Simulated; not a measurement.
# CuW: from a guess to a relaxed structure, part 2 of 2

Aim: relax a trial structure of CuW and see where it ends.

DFT PBE, scalar-relativistic, plane waves, PAW.

## (4) The same system, input altered

Contents of input.yaml:

```yaml
crystal:
  lattice:
    - [1.49820411, -1.49975321, 0.0]
    - [1.49820411, 1.49975321, 0.0]
    - [0.0, 0.0, 3.2064386]
  atoms:
    - { symbol: Cu, position: [0.0, 0.0, 0.0] }
    - { symbol: W, position: [0.5, 0.5, 0.5] }
basis:
  ecutwfc: 420
kpoints:
  mp_grid: { grid: [22, 22, 14] }
hamiltonian:
  xc: pbe
scf:
  occupations: { method: gaussian, width: 0.1 }
  max_iter: 100
output:
  forces: true
  eigenvalues: true
  stress: true
```

Started as:

```bash
> dft run input.yaml --threads 1 --pin off --max-ram 2560MiB --backend cpu --events-out ev --progress --plain --runs-dir out
```

Standard output, shortened:

```text
Warning: RAYON_NUM_THREADS=1 ignored (pool sized by the plan → 1); use --threads N
[...]
Pseudopotentials: kind: paw
Pseudopotential: Cu, paw, valence charge 19, recommended cutoff 420 eV (normal), Cu.paw
Pseudopotential: W, paw, valence charge 14, recommended cutoff 420 eV (normal), W.paw
Functional definition: PBE
[...]
Crystal: 2 atoms, lattice volume = 14.409 Å³
Basis set: ecut = 420 eV, 287 PW (Γ), exchange–correlation on 30×30×48 points (8 copies of the dense FFT grid, shifted against one another)
Bands: 21, of which v1, the nominal top of the filled ones, is band 17 counted from 1 (16 counted from 0)
Symmetry: 8 space group operations
Space group: Cmmm (ITA 65), of the structure as read, at distance tolerance 2.4e-5 Å
k-points: 1064 of 6776
[...]
SCF iter   1: F=—  HF=-16994.105228 eV  |F-HF|=—  |Δ(HF+E_count)|=         —  Δρ=4.39e-2  dr2=1.82e-1  ethr=1.77e-3  ⟨swp⟩=5.1  Hψ=90459  notcnv=0
[...]
SCF iter   7: F=-16994.071565 eV  HF=-16994.071565 eV  |F-HF|=4.35e-9  |Δ(HF+E_count)|=   5.20e-8  Δρ=6.73e-6  dr2=4.68e-9  ethr=3.03e-10  ⟨swp⟩=7.6  Hψ=108856  notcnv=0
[...]
SCF converged after 7 iterations
Free energy (F): -16994.071565 eV
[...]
E sigma→0 (E₀):  -16994.070299 eV
Entropy (-TS):   -0.002531 eV (-1.265 meV/atom)
Fermi energy:    42.094809 eV
[...]
--- Forces (eV/Å), atoms counted from 1 ---
  atom   1  Cu     0.00000000     0.00000000     0.00000000
  atom   2  W      0.00000000     0.00000000     0.00000000
[...]
--- Stress (GPa, compression-positive) ---
      655.562800       0.000000       0.000000
        0.000000     655.204740       0.000000
        0.000000       0.000000     624.588353
  P = ⅓ Tr σ = 645.1186 GPa (6451.186 kbar)
--- Band table (eV; the first three rows and the last of 1064) ---
  k-point 0: bands = ["-74.5710", "-33.1669", "-32.1334", "-31.7201", "-31.7194", "2.0360", "5.8272", "5.8327", "27.3025", "29.9724", "30.4748", "34.9565", "34.9654", "35.1305", "36.8470", "38.3621", "46.0114", "48.1649", "48.1678", "52.6421", "59.5591"]
[...]
```

Run time: 20 s. Hardware: 1 thread of Intel Xeon Platinum 8259CL at 2.50GHz (Skylake/Cascade Lake), shared host; peak memory 0.65 GiB.

## (5) A look at that input

The program finished normally. It gives a pressure of 645 GPa, far from the sound run.

The structure was scaled down until the atoms press into each other. The shortest distance in the input is 2.12 Å.

The cure: restore the intended size.

```
    run     ending  energy change  pressure (GPa)  gap (eV)  force (eV/Å)  cycles     time
 step 3  converged              0             0.0      0.00          0.00       -  8.1 min
altered  converged  +7.60 eV/atom           645.1      0.00          0.00       7     20 s
```

Changing the structure moves the energy by +7.60 eV/atom, and the pressure goes from 0.0 to 645.1 GPa.

## (6) Outcome

What follows sums up all 2 parts. Changes of volume or cell count from the first structure of part 1.

| quantity | value |
| --- | --- |
| symmetry at the end (tolerance 0.05 Å) | space group P4/mmm (No. 123) |
| conventional cell | a = 2.650 Å, b = 2.650 Å, c = 4.008 Å, α = 90.00°, β = 90.00°, γ = 90.00° |
| volume | 14.07 Å³/atom |
| energy over the elements | +0.37 eV/atom |
| gap on the mesh | none (metal) |

The symmetry goes from space group Cmmm (No. 65) to space group P4/mmm (No. 123) (read at 0.05 Å; 0.001 Å gives Cmmm (No. 65)), and the volume per atom shrinks by 1.9 % from the first guess. With a positive formation energy it can't be a ground state. No finished test with a distortion of lower symmetry is shown, so the end may be a saddle point. Spin-orbit coupling is left out for W.
